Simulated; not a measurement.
# Ga4Sb4HI: the cost of one run

Program: an electronic-structure code. Level of theory: DFT PBE, scalar-relativistic, plane waves, PAW. These are calculated values, not measurements.

The COD entry's cell or inner coordinates are ideal or old and differ from later refinements, so a difference from it is no clean test against experiment.

2 further runs of the same task are left out: 2 set aside as unsound or not needed.

### Step 1. Starting point

The structure is trigonal, space group P3m1 (No. 156). Conventional cell: a = 4.394 Å, b = 4.394 Å, c = 20.484 Å, α = 90.00°, β = 90.00°, γ = 120.00°. Sb (site symmetry 3m) is surrounded by 3 Ga at 2.69 Å. Ga (site symmetry 3m) is surrounded by 4 Sb at 2.69 to 2.87 Å. Around Sb (site symmetry 3m) lie 4 Ga at 2.63 to 2.87 Å. Ga (site symmetry 3m) has 3 Sb at 2.63 Å as nearest neighbours.

Coordinates:

```
CELL_PARAMETERS angstrom
8.78770 0.00000 0.00000
-4.39385 7.61037 0.00000
0.00000 0.00000 20.48445
ATOMIC_POSITIONS crystal
Sb 0.50000 0.00000 0.39054
Sb 0.50000 0.50000 0.39054
Sb 0.00000 0.00000 0.39054
Sb 0.00000 0.50000 0.39054
Ga 0.16667 0.83333 0.43432
Ga 0.16667 0.33333 0.43432
Ga 0.66667 0.83333 0.43432
Ga 0.66667 0.33333 0.43432
Sb 0.66667 0.83333 0.57467
Sb 0.66667 0.33333 0.57467
Sb 0.16667 0.83333 0.57467
Sb 0.16667 0.33333 0.57467
Ga 0.33333 0.66667 0.60865
Ga 0.33333 0.16667 0.60865
Ga 0.83333 0.66667 0.60865
Ga 0.83333 0.16667 0.60865
```

Planes are indexed in the bulk's conventional cell (F-43m (No. 216)), a = 6.214 Å, b = 6.214 Å, c = 6.214 Å, α = 90.00°, β = 90.00°, γ = 90.00°.

It is a (111) slab, 4.5 Å thick as cut, with 16 Å of vacuum, in a 2×2 surface cell; its outer planes are Ga (top) and Sb (bottom). An earlier relaxation, lower half held, gave -82137.7159 eV, work function 3.54 eV (top face), 4.95 eV (bottom face), dipole along +c 0.524 e·Å per cell.

### Step 2. HI, flat, over a hollow (nearest Sb) site

input.yaml

```yaml
crystal:
  lattice:
    - [8.7876985899, 0.0, 0.0]
    - [-4.3938492949, 7.6103702196, 0.0]
    - [0.0, 0.0, 22.484453658]
  atoms:
    - { symbol: Sb, position: [0.5, 0.0, 0.355801396] }
    - { symbol: Sb, position: [0.5, 0.5, 0.355801396] }
    - { symbol: Sb, position: [0.0, 0.0, 0.355801396] }
    - { symbol: Sb, position: [0.0, 0.5, 0.355801396] }
    - { symbol: Ga, position: [0.1666666667, 0.8333333333, 0.3956907678] }
    - { symbol: Ga, position: [0.1666666667, 0.3333333333, 0.3956907678] }
    - { symbol: Ga, position: [0.6666666667, 0.8333333333, 0.3956907678] }
    - { symbol: Ga, position: [0.6666666667, 0.3333333333, 0.3956907678] }
    - { symbol: Sb, position: [0.6666666667, 0.8333333333, 0.5235541234] }
    - { symbol: Sb, position: [0.6666666667, 0.3333333333, 0.5235541234] }
    - { symbol: Sb, position: [0.1666666667, 0.8333333333, 0.5235541234] }
    - { symbol: Sb, position: [0.1666666667, 0.3333333333, 0.5235541234] }
    - { symbol: Ga, position: [0.3333333333, 0.6666666667, 0.5545106822] }
    - { symbol: Ga, position: [0.3333333333, 0.1666666667, 0.5545106822] }
    - { symbol: Ga, position: [0.8333333333, 0.6666666667, 0.5545106822] }
    - { symbol: Ga, position: [0.8333333333, 0.1666666667, 0.5545106822] }
    - { symbol: I, position: [0.0, 0.0, 0.6754831569] }
    - { symbol: H, position: [0.2067168819, 0.0226705062, 0.6754831569] }
    - { symbol: I, position: [0.5, 0.5, 0.6754831569] }
    - { symbol: H, position: [0.2740743762, 0.3703742312, 0.6754831569] }
basis:
  ecutwfc: 420
kpoints:
  mp_grid: { grid: [3, 3, 1] }
hamiltonian:
  xc: pbe
scf:
  occupations: { method: gaussian, width: 0.1 }
output:
  forces: true
  eigenvalues: true
  write_density: true
  write_potential: true
  elf: true
  volumetric_format: npy
relax:
  adjacent_minimum: "off"
  f_tol: 0.04
  max_steps: 100
  constraints: [{ sites: [0, 1, 2, 3, 4, 5, 6, 7] }]
efield:
  axis: 3
  dipole_correction: true
  ramp_width: 0.04
```

Run with:

```bash
> dft run input.yaml --threads 4 --pin off --max-ram 10240MiB --backend cpu --events-out ev --progress --plain --runs-dir out
```

**Question.** How long does this run take on 4 threads of Arm Neoverse V1, shared host, and how much memory does it need?

About 43 min, with a peak of 4.5 GiB.
